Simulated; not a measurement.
**GaP (ordered beta-tin type): the structure under pressure**

Aim: for GaP (ordered beta-tin type), follow the structure under pressure.

Method: DFT PBEsol, scalar-relativistic, plane waves, PAW.

### Step 1. The starting structure

It takes space group I-4m2 (No. 119, tetragonal). The conventional cell has a = 4.750 Å, b = 4.750 Å, c = 2.550 Å, α = 90.00°, β = 90.00°, γ = 90.00°. Ga (site symmetry -4m2) has 4 P at 2.46 Å and 2 Ga at 2.55 Å as nearest neighbours. P (site symmetry -4m2) has 4 Ga at 2.46 Å and 2 P at 2.55 Å as nearest neighbours.

As a file:

```cif
data_structure
_symmetry_space_group_name_H-M 'I-4m2'
_symmetry_Int_Tables_number 119
_cell_length_a 4.7500
_cell_length_b 4.7500
_cell_length_c 2.5500
_cell_angle_alpha 90.000
_cell_angle_beta 90.000
_cell_angle_gamma 90.000
_cell_volume 57.53
loop_
_atom_site_label
_atom_site_type_symbol
_atom_site_symmetry_multiplicity
_atom_site_Wyckoff_symbol
_atom_site_fract_x
_atom_site_fract_y
_atom_site_fract_z
_atom_site_occupancy
Ga1 Ga 2 a 0.00000 0.00000 0.00000 1
P1 P 2 d 0.00000 0.50000 0.75000 1
```

### Step 2. Cell and atoms relaxed at 24 GPa

input.yaml

```yaml
crystal:
  lattice:
    - [-2.375, 2.375, 1.275]
    - [2.375, -2.375, 1.275]
    - [2.375, 2.375, -1.275]
  atoms:
    - { symbol: Ga, position: [0.0, 0.0, 0.0] }
    - { symbol: P, position: [0.75, 0.25, 0.5] }
scf:
  occupations: { method: gaussian, width: 0.1 }
output:
  forces: true
  stress: true
  eigenvalues: true
  write_density: true
  write_potential: true
  elf: true
  volumetric_format: npy
hamiltonian:
  xc: pbesol
basis:
  ecutwfc: 500
kpoints:
  mp_grid: { grid: [16, 16, 16] }
relax:
  f_tol: 0.005
  max_steps: 60
  cell: { stress_tol: 0.05, p_target: 24 }
```

Run with:

```
$ dft run input.yaml --threads 4 --pin off --max-ram 10240MiB --backend cpu --events-out ev --progress --plain --runs-dir out
```

Output:

```text
Warning: RAYON_NUM_THREADS=4 ignored (pool sized by the plan → 4); use --threads N
Engine: dft, x86_64-unknown-linux-gnu
Pseudopotentials: kind: paw
Pseudopotential: Ga, paw, valence charge 13, recommended cutoff 420 eV (normal), Ga.paw
Pseudopotential: P, paw, valence charge 5, recommended cutoff 420 eV (normal), P.paw
Functional definition: PBEsol
  exchange = pbesol_x
  correlation = pbesol_c
Crystal: 2 atoms, lattice volume = 28.767 Å³
Basis set: ecut = 500 eV, 733 PW (Γ), exchange–correlation on 54×54×54 points (8 copies of the dense FFT grid, shifted against one another)
Bands: 13, of which v1, the nominal top of the filled ones, is band 9 counted from 1 (8 counted from 0)
Symmetry: 8 space group operations
Space group: I-4m2 (ITA 119), of the structure as read, at distance tolerance 3.1e-5 Å
k-points: 349 of 4096 (time reversal used)
Non-local potential: Ga, projectors of the file, l = 0: 2, l = 1: 2, l = 2: 3, l = 3: 1
Non-local potential: P, projectors of the file, l = 0: 2, l = 1: 2, l = 2: 2
PAW form: soft (Blöchl's): semilocal exchange-correlation on the pseudo side does not see the compensation charge
PAW frozen core: Ga, regenerated for the run's functional, and the local potential with it (the file was generated under x = pbe(κ = 0.804, μ = 0.2195149727645171), c = pbe(β = 0.06672455060314922))
PAW frozen core: P, regenerated for the run's functional, and the local potential with it (the file was generated under x = pbe(κ = 0.804, μ = 0.2195149727645171), c = pbe(β = 0.06672455060314922))
PAW one-centre angular grid: Ga, 590 points (default); XC on 64 Gauss nodes
PAW one-centre angular grid: P, 110 points (default); XC on 64 Gauss nodes
Initial density: superposition of atomic densities (neutral atoms: chi_scale 0, normalization atom), corrected by the library's trained network
Initial wavefunctions: pseudopotential atomic-orbital guess
Functional: x = pbesol(κ = 0.804, μ = 0.12345679012345678), c = pbesol(β = 0.046)
SCF iter   1: F=—  HF=-4483.150500 eV  |F-HF|=—  |Δ(HF+E_count)|=         —  Δρ=4.97e-3  dr2=8.91e-3  ethr=1.77e-3  ⟨swp⟩=5.8  Hψ=28288  notcnv=0
preconditioner: auto → none  [metal: Δε(μ)=0.003 eV  Ē_g=16.156 eV  σ=0.100 eV  W_gap=0.02  n_scr=4 (ndim 8)  ℏωp=29.4 eV  f_vac=0.000  D(μ)=0.48/eV (n_scr^D=0)  sad-step TF]
SCF iter   2: F=—  HF=-4483.147484 eV  |F-HF|=—  |Δ(HF+E_count)|=   3.02e-3  Δρ=2.80e-3  dr2=2.96e-3  ethr=4.95e-5  ⟨swp⟩=2.0  Hψ=9238  notcnv=0
SCF iter   3: F=—  HF=-4483.146692 eV  |F-HF|=—  |Δ(HF+E_count)|=   7.92e-4  Δρ=5.88e-4  dr2=1.80e-4  ethr=1.65e-5  ⟨swp⟩=2.0  Hψ=5750  notcnv=0
SCF iter   4: F=—  HF=-4483.146608 eV  |F-HF|=—  |Δ(HF+E_count)|=   8.42e-5  Δρ=3.23e-4  dr2=1.94e-5  ethr=1.00e-6  ⟨swp⟩=2.0  Hψ=7633  notcnv=0
SCF iter   5: F=—  HF=-4483.146598 eV  |F-HF|=—  |Δ(HF+E_count)|=   9.92e-6  Δρ=6.79e-5  dr2=5.38e-7  ethr=1.08e-7  ⟨swp⟩=2.0  Hψ=7527  notcnv=0
SCF iter   6: F=-4483.146598 eV  HF=-4483.146598 eV  |F-HF|=7.20e-9  |Δ(HF+E_count)|=   4.62e-8  Δρ=1.89e-5  dr2=3.47e-8  ethr=5.56e-10  ⟨swp⟩=10.1  Hψ=31137  notcnv=0
SCF 1 converged in 6 iterations: F = -4483.146598 eV  dr2 = 3.47e-8
relax step   1: F+E_penalty+E_count = -4483.14659838 eV  Δ(F+E_penalty+E_count) = +0.000e0 eV  max|allowed force component| = 5.378e-17 eV/Å  Δτ_max = 0.0000 Å  P = +12.019 GPa  Ω = 28.767 Å³  (6 SCF iters, dr2 threshold 1.00e-7 eV, accepted)
Crystal: 2 atoms, lattice volume = 26.769 Å³
Basis set: ecut = 500 eV, 681 PW (Γ), exchange–correlation on 54×54×54 points (8 copies of the dense FFT grid, shifted against one another)
Initial density: handed on by an earlier stage of this run
Initial wavefunctions: those handed on with the density
iter 1 solved again at ethr=1.87e-5 eV; its pass at ethr=3.10e-3 eV (dr2=3.36e-3 eV) is discarded
SCF iter   1: F=—  HF=-4482.928728 eV  |F-HF|=—  |Δ(HF+E_count)|=         —  Δρ=3.80e-3  dr2=3.41e-3  ethr=1.87e-5  ⟨swp⟩=1.2  Hψ=32697  notcnv=0
preconditioner: auto → none  [metal: Δε(μ)=0.048 eV  Ē_g=16.560 eV  σ=0.100 eV  W_gap=0.27  n_scr=4 (ndim 8)  ℏωp=30.4 eV  f_vac=0.000  D(μ)=0.34/eV (n_scr^D=0)]
SCF iter   2: F=—  HF=-4482.927910 eV  |F-HF|=—  |Δ(HF+E_count)|=   8.18e-4  Δρ=1.46e-3  dr2=3.95e-4  ethr=1.87e-5  ⟨swp⟩=2.8  Hψ=7373  notcnv=0
SCF iter   3: F=—  HF=-4482.927837 eV  |F-HF|=—  |Δ(HF+E_count)|=   7.22e-5  Δρ=7.75e-4  dr2=9.84e-5  ethr=2.20e-6  ⟨swp⟩=2.1  Hψ=7486  notcnv=0
SCF iter   4: F=—  HF=-4482.927824 eV  |F-HF|=—  |Δ(HF+E_count)|=   1.38e-5  Δρ=1.53e-4  dr2=3.01e-6  ethr=5.47e-7  ⟨swp⟩=2.2  Hψ=7389  notcnv=0
SCF iter   5: F=—  HF=-4482.927823 eV  |F-HF|=—  |Δ(HF+E_count)|=   8.02e-7  Δρ=3.27e-5  dr2=1.45e-7  ethr=1.11e-9  ⟨swp⟩=7.7  Hψ=32805  notcnv=0
SCF iter   6: F=-4482.927823 eV  HF=-4482.927823 eV  |F-HF|=8.88e-10  |Δ(HF+E_count)|=   4.87e-8  Δρ=4.10e-6  dr2=1.77e-9  ethr=8.06e-10  ⟨swp⟩=8.0  Hψ=29323  notcnv=0
SCF 2 converged in 6 iterations: F = -4482.927823 eV  dr2 = 1.77e-9
relax step   2: F+E_penalty+E_count = -4482.92782281 eV  Δ(F+E_penalty+E_count) = +2.188e-1 eV  max|allowed force component| = 5.378e-17 eV/Å  Δτ_max = 0.0000 Å  P = +24.443 GPa  Ω = 26.769 Å³  energy of the carried Pulay correction = +2.164e-4 eV  (6 SCF iters, dr2 threshold 2.00e-7 eV, accepted)
Crystal: 2 atoms, lattice volume = 26.814 Å³
iter 1 solved again at ethr=2.20e-7 eV; its pass at ethr=3.10e-3 eV (dr2=3.97e-5 eV) is discarded
SCF iter   1: F=—  HF=-4482.936055 eV  |F-HF|=—  |Δ(HF+E_count)|=         —  Δρ=4.26e-4  dr2=4.85e-5  ethr=2.20e-7  ⟨swp⟩=2.1  Hψ=30992  notcnv=0
preconditioner: auto → none  [metal: Δε(μ)=0.050 eV  Ē_g=16.593 eV  σ=0.100 eV  W_gap=0.27  n_scr=4 (ndim 8)  ℏωp=30.4 eV  f_vac=0.000  D(μ)=0.36/eV (n_scr^D=0)]
SCF iter   2: F=—  HF=-4482.936039 eV  |F-HF|=—  |Δ(HF+E_count)|=   1.57e-5  Δρ=1.61e-4  dr2=5.76e-6  ethr=2.20e-7  ⟨swp⟩=1.9  Hψ=5271  notcnv=0
SCF iter   3: F=—  HF=-4482.936037 eV  |F-HF|=—  |Δ(HF+E_count)|=   1.46e-6  Δρ=3.97e-5  dr2=6.66e-7  ethr=3.20e-8  ⟨swp⟩=2.5  Hψ=7045  notcnv=0
SCF iter   4: F=-4482.936037 eV  HF=-4482.936037 eV  |F-HF|=1.35e-8  |Δ(HF+E_count)|=   2.69e-7  Δρ=1.27e-5  dr2=1.78e-8  ethr=1.11e-9  ⟨swp⟩=9.8  Hψ=38165  notcnv=0
SCF 3 converged in 4 iterations: F = -4482.936037 eV  dr2 = 1.78e-8
  Residual-converged pass: ⟨swp⟩=1.1  Hψ=5963  notcnv=0  max |occ|·‖R‖ = 7.1e-9 eV (tolerance 1.0e-8 eV)  dr2=1.78e-8  dr2_onsite=1.38e-8  max |Δocc| = 9.3e-10
relax step   3: F+E_penalty+E_count = -4482.93603703 eV  Δ(F+E_penalty+E_count) = -8.214e-3 eV  max|allowed force component| = 5.725e-17 eV/Å  Δτ_max = 0.0000 Å  P = +24.143 GPa  Ω = 26.814 Å³  energy of the carried Pulay correction = +2.119e-4 eV  (4 SCF iters, dr2 threshold 2.00e-7 eV, accepted)
Crystal: 2 atoms, lattice volume = 26.834 Å³
iter 1 solved again at ethr=4.00e-7 eV; its pass at ethr=3.10e-3 eV (dr2=7.20e-5 eV) is discarded
SCF iter   1: F=—  HF=-4482.939825 eV  |F-HF|=—  |Δ(HF+E_count)|=         —  Δρ=5.24e-4  dr2=8.35e-5  ethr=4.00e-7  ⟨swp⟩=2.0  Hψ=31213  notcnv=0
preconditioner: auto → none  [metal: Δε(μ)=0.019 eV  Ē_g=16.586 eV  σ=0.100 eV  W_gap=0.11  n_scr=4 (ndim 8)  ℏωp=30.4 eV  f_vac=0.000  D(μ)=0.40/eV (n_scr^D=0)]
SCF iter   2: F=—  HF=-4482.939798 eV  |F-HF|=—  |Δ(HF+E_count)|=   2.64e-5  Δρ=1.99e-4  dr2=8.75e-6  ethr=4.00e-7  ⟨swp⟩=2.0  Hψ=5340  notcnv=0
SCF iter   3: F=—  HF=-4482.939796 eV  |F-HF|=—  |Δ(HF+E_count)|=   2.17e-6  Δρ=6.12e-5  dr2=1.24e-6  ethr=4.86e-8  ⟨swp⟩=2.0  Hψ=7525  notcnv=0
SCF iter   4: F=-4482.939795 eV  HF=-4482.939795 eV  |F-HF|=2.43e-8  |Δ(HF+E_count)|=   5.13e-7  Δρ=1.81e-5  dr2=3.53e-8  ethr=1.11e-9  ⟨swp⟩=10.3  Hψ=41708  notcnv=0
SCF 4 converged in 4 iterations: F = -4482.939795 eV  dr2 = 3.53e-8
  Residual-converged pass: ⟨swp⟩=1.0  Hψ=5935  notcnv=0  max |occ|·‖R‖ = 7.1e-9 eV (tolerance 1.0e-8 eV)  dr2=3.53e-8  dr2_onsite=2.29e-8  max |Δocc| = 3.1e-12
relax step   4: F+E_penalty+E_count = -4482.93979546 eV  Δ(F+E_penalty+E_count) = -3.758e-3 eV  max|allowed force component| = 5.725e-17 eV/Å  Δτ_max = 0.0000 Å  P = +24.012 GPa  Ω = 26.834 Å³  energy of the carried Pulay correction = +2.102e-4 eV  (4 SCF iters, dr2 threshold 2.00e-7 eV, accepted)
Crystal: 2 atoms, lattice volume = 26.839 Å³
iter 1 solved again at ethr=6.96e-8 eV; its pass at ethr=3.10e-3 eV (dr2=1.25e-5 eV) is discarded
SCF iter   1: F=—  HF=-4482.940610 eV  |F-HF|=—  |Δ(HF+E_count)|=         —  Δρ=2.15e-4  dr2=1.42e-5  ethr=6.96e-8  ⟨swp⟩=2.0  Hψ=30648  notcnv=0
preconditioner: auto → none  [metal: Δε(μ)=0.014 eV  Ē_g=16.586 eV  σ=0.100 eV  W_gap=0.08  n_scr=4 (ndim 8)  ℏωp=30.4 eV  f_vac=0.000  D(μ)=0.40/eV (n_scr^D=0)]
SCF iter   2: F=—  HF=-4482.940605 eV  |F-HF|=—  |Δ(HF+E_count)|=   5.13e-6  Δρ=8.14e-5  dr2=1.45e-6  ethr=6.96e-8  ⟨swp⟩=2.0  Hψ=5323  notcnv=0
SCF iter   3: F=-4482.940605 eV  HF=-4482.940605 eV  |F-HF|=1.97e-7  |Δ(HF+E_count)|=   3.49e-7  Δρ=2.49e-5  dr2=1.96e-7  ethr=1.11e-9  ⟨swp⟩=10.3  Hψ=37933  notcnv=0
SCF 5 converged in 3 iterations: F = -4482.940605 eV  dr2 = 1.96e-7
  Residual-converged pass: ⟨swp⟩=1.1  Hψ=5957  notcnv=0  max |occ|·‖R‖ = 7.1e-9 eV (tolerance 1.0e-8 eV)  dr2=1.96e-7  dr2_onsite=8.95e-8  max |Δocc| = 3.0e-9
relax step   5: F+E_penalty+E_count = -4482.94060470 eV  Δ(F+E_penalty+E_count) = -8.092e-4 eV  max|allowed force component| = 1.249e-16 eV/Å  Δτ_max = 0.0000 Å  P = +23.983 GPa  Ω = 26.839 Å³  energy of the carried Pulay correction = +2.099e-4 eV  (3 SCF iters, dr2 threshold 2.00e-7 eV, accepted)
Initial wavefunctions: pseudopotential atomic-orbital guess (no wavefunctions were taken with the density)
iter 1 solved again at ethr=1.05e-6 eV; its pass at ethr=3.10e-3 eV (dr2=1.88e-4 eV) is discarded
SCF iter   1: F=—  HF=-4482.940434 eV  |F-HF|=—  |Δ(HF+E_count)|=         —  Δρ=5.77e-5  dr2=4.32e-7  ethr=1.05e-6  ⟨swp⟩=2.2  Hψ=38173  notcnv=0
eigensolver tolerance schedule: the retry pair's looser diagonalisation over-reported the residual by 435.05 of it (diagonalisation noise at 0.17 of the residual, at the tolerance the schedule requests for it); recorded, not acted on — ethr = c·dr2/N_el stays at c = 1.0e-1
preconditioner: auto → none  [metal: Δε(μ)=0.014 eV  Ē_g=16.587 eV  σ=0.100 eV  W_gap=0.08  n_scr=4 (ndim 8)  ℏωp=30.4 eV  f_vac=0.000  D(μ)=0.39/eV (n_scr^D=0)]
SCF iter   2: F=—  HF=-4482.940433 eV  |F-HF|=—  |Δ(HF+E_count)|=   7.22e-7  Δρ=2.49e-5  dr2=4.91e-8  ethr=2.40e-9  ⟨swp⟩=2.3  Hψ=7494  notcnv=0
SCF iter   3: F=—  HF=-4482.940433 eV  |F-HF|=—  |Δ(HF+E_count)|=   3.35e-8  Δρ=1.21e-5  dr2=3.21e-8  ethr=2.73e-10  ⟨swp⟩=2.0  Hψ=7676  notcnv=0
SCF iter   4: F=—  HF=-4482.940433 eV  |F-HF|=—  |Δ(HF+E_count)|=   1.14e-8  Δρ=1.41e-6  dr2=1.52e-10  ethr=1.79e-10  ⟨swp⟩=2.0  Hψ=7666  notcnv=0
SCF iter   5: F=—  HF=-4482.940433 eV  |F-HF|=—  |Δ(HF+E_count)|=  1.31e-10  Δρ=5.08e-7  dr2=2.06e-11  ethr=1.00e-12  ⟨swp⟩=6.4  Hψ=22945  notcnv=0
SCF iter   6: F=-4482.940433 eV  HF=-4482.940433 eV  |F-HF|=9.09e-13  |Δ(HF+E_count)|=  1.82e-11  Δρ=3.15e-8  dr2=1.41e-13  ethr=1.00e-12  ⟨swp⟩=5.0  Hψ=17242  notcnv=0
SCF 6 converged in 6 iterations: F = -4482.940433 eV  dr2 = 1.41e-13
relax step   6: F+E_penalty+E_count = -4482.94043338 eV  Δ(F+E_penalty+E_count) = +1.713e-4 eV  max|allowed force component| = 1.249e-16 eV/Å  Δτ_max = 0.0000 Å  P = +23.978 GPa  Ω = 26.839 Å³  stress off target by 2.76e-2 GPa  SCF on the basis re-selected at this cell (its energy is not comparable with the rows above)  (6 SCF iters)
basis re-selected at this cell: Δ(F+E_penalty+E_count) = +1.713e-4 eV, ΔP = -0.005 GPa vs the last step (what re-selecting the basis moved, of the pressure what is left beyond the Pulay correction that the steps carried, after the strain that the cell walked since its last selection, with what the two solves' SCF thresholds leave and, on support functions, any second-order correction that the steps lacked; it is no measure of the basis error at this ecutwfc). This SCF's stress stands 2.76e-2 GPa from its target on what of the cell is left free (relax.cell.stress_tol is 5.00e-2 GPa) and its largest allowed force component is 1.25e-16 eV/Å (relax.f_tol is 5.00e-3 eV/Å): within both
SCF converged after 6 iterations
Free energy (F): -4482.940433 eV
Harris-Foulkes:  -4482.940433 eV  (|F-HF|=9.09e-13)
Internal energy: -4482.938461 eV  (E = F + TS)
E sigma→0 (E₀):  -4482.939447 eV
Entropy (-TS):   -0.001972 eV (-0.986 meV/atom)
Fermi energy:    13.602704 eV
--- Per-component energies (eV) ---
  E_band       = 39.743084
  E_kinetic    = 193.073590
  E_local      = -1821.198721  (includes V_loc(G=0)·N_el)
  E_nonlocal   = 459.330551
  E_hartree    = 874.139595
  E_xc         = -133.756414
  E_vxc        = -124.277120  (∫ρ·V_xc dr)
  E_paw        = -2501.692926  (= ΣΔE_a)
  E_vpaw       = -415.464352  (= ΣTr[D̂ρ^β])
  E_aug_tail   = -0.000041  (compensation charges beyond the density's cutoff)
  E_ewald      = -1553.743168
  E_core_change = 0.909074  (= ΣΔE_core)
  E_smearing   = -0.001972  (= −TS)
  E_closure    = 0.000000  (closes the sum)
  Σ components = -4482.940433   (vs F -4482.940433, Δ=0.00e0)
--- Forces (eV/Å), atoms counted from 1 ---
  atom   1  Ga     0.00000000    -0.00000000    -0.00000000
  atom   2  P     -0.00000000     0.00000000     0.00000000
  max |Σ_I F_I| component: 8.33e-17 eV/Å
--- Stress (GPa, compression-positive) ---
       23.972399       0.000000       0.000000
        0.000000      23.972399       0.000000
        0.000000       0.000000      23.988682
  P = ⅓ Tr σ = 23.9778 GPa (239.778 kbar)
--- Band table (eV; the first three rows and the last of 349) ---
  k-point 0: bands = ["-2.4661", "-2.0312", "-1.7898", "-1.7310", "-1.5357", "-1.5357", "10.1588", "10.1588", "11.3298", "16.1027", "20.1322", "23.7481", "23.7481"]
  k-point 1: bands = ["-2.4226", "-2.0252", "-1.7870", "-1.7347", "-1.5353", "-1.5345", "9.3466", "10.2151", "12.0005", "16.3611", "20.0793", "22.5365", "23.3691"]
  k-point 2: bands = ["-2.3052", "-1.9962", "-1.7781", "-1.7453", "-1.5333", "-1.5310", "8.1092", "10.3826", "12.8191", "17.1182", "19.9089", "21.2349", "22.6034"]
  k-point 348: bands = ["-2.2820", "-2.1289", "-1.5894", "-1.5094", "-1.5094", "2.5996", "5.6674", "5.6674", "6.2993", "18.6009", "20.4879", "27.1653", "27.1653"]
--- Relaxed structure (5 steps of the walk, 5 accepted, 1 SCFs on fresh bases) ---
  F+E_penalty+E_count = -4482.94043338 eV   max|allowed force component| = 1.249e-16 eV/Å   (the final SCF, on the basis selected at the relaxed cell)
  cell:  # Å, volume = 26.8393 Å³
    - [-2.302942296747582, 2.302942296747582, 1.2651586313451038]
    - [2.302942296747582, -2.302942296747582, 1.2651586313451038]
    - [2.302942296747582, 2.302942296747582, -1.2651586313451038]
  atoms:
    - { symbol: Ga, position: [3.167471307419688e-34, 3.8558349763789893e-35, -2.48907835380433e-34] }
    - { symbol: P, position: [0.75, 0.25000000000000006, 0.5] }
```

Run time: 63 s. Hardware: 4 threads of Intel Xeon at 2.70GHz, shared host; peak memory 0.6 GiB.

The steps of the relaxation:

| step | energy from step 1 (eV/cell) | largest force component (eV/Å) | pressure (GPa) | volume (Å³) |
| --- | --- | --- | --- | --- |
| 1 | 0.0000 | 0.0000 | 12.02 | 28.77 |
| 2 | 0.2188 | 0.0000 | 24.44 | 26.77 |
| 3 | 0.2106 | 0.0000 | 24.14 | 26.81 |
| 4 | 0.2068 | 0.0000 | 24.01 | 26.83 |
| 5 | 0.2060 | 0.0000 | 23.98 | 26.84 |
| 6 | 0.2062 | 0.0000 | 23.98 | 26.84 |

Step 1 is the start. Step 6 repeats the geometry before it on a plane-wave basis chosen anew for that cell, so its energy need not be comparable with the rows above.

Lengths and angles in the start's conventional setting:

«Before» is this run's own start.

|  | before | after | change |
| --- | --- | --- | --- |
| a (Å) | 4.750 | 4.606 | -3.0 % |
| b (Å) | 4.750 | 4.606 | -3.0 % |
| c (Å) | 2.550 | 2.530 | -0.8 % |
| volume (Å³/atom) | 14.38 | 13.42 | -6.7 % |
| shortest distance (Å) | 2.459 | 2.388 | -2.9 % |
| space group (0.01 Å) | I-4m2 | I-4m2 | same |

Forces and stress were held to the start's 8 operations: a distortion of lower symmetry was not tested.

The maps below are laid out on this run's own conventional cell (a, b, c = 4.606, 4.606, 2.530 Å).

Density in a lattice plane of the grid's cell (edges 4.61 and 2.53 Å, at 0.000 of the third edge), which holds Ga and P.

Values in e/Å³, 6 rows by 12 columns:
```
 9.54  2.73  0.52  0.26  0.29  0.41  0.49  0.41  0.29  0.26  0.52  2.78
 0.67  0.48  0.26  0.19  0.26  0.40  0.49  0.40  0.26  0.19  0.26  0.48
 0.32  0.28  0.22  0.25  0.43  0.64  0.67  0.64  0.43  0.25  0.22  0.28
 0.67  0.49  0.34  0.40  0.68  0.47  0.13  0.47  0.68  0.40  0.34  0.49
 9.54  2.78  0.60  0.50  0.75  0.51  0.13  0.52  0.75  0.50  0.60  2.73
52.22 11.25  0.82  0.42  0.53  0.69  0.67  0.69  0.53  0.42  0.82 11.25
```
Columns run along the first of these edges and rows up along the second, over one cell in 12 and 6 even steps from the bottom left corner. Atoms in the plane (fractional): Ga at (0.00, 0.00), P at (0.50, 0.25).

ELF in the same plane.

Values, 6 rows by 12 columns:
```
0.07 0.14 0.26 0.30 0.45 0.62 0.69 0.62 0.45 0.30 0.26 0.14
0.28 0.28 0.24 0.20 0.35 0.59 0.69 0.59 0.35 0.20 0.24 0.28
0.43 0.41 0.33 0.40 0.64 0.69 0.64 0.69 0.64 0.40 0.33 0.41
0.28 0.30 0.39 0.69 0.81 0.19 0.01 0.20 0.81 0.69 0.39 0.30
0.07 0.14 0.31 0.70 0.87 0.28 0.01 0.28 0.87 0.70 0.31 0.14
0.47 0.04 0.27 0.51 0.79 0.76 0.64 0.76 0.79 0.51 0.27 0.04
```
Columns run along the first of these edges and rows up along the second, over one cell in 12 and 6 even steps from the bottom left corner. Atoms in the plane (fractional): Ga at (0.00, 0.00), P at (0.50, 0.25).

Both are smooth fields of the valence electrons: close to the nuclei they are not physical.

Maxima of ELF outside the ion cores: 0.87 on the P–Ga line, 0.8 Å from P; 0.77 in the shell around P, 0.8 Å from P.

(Continued in part 2 of 3.)
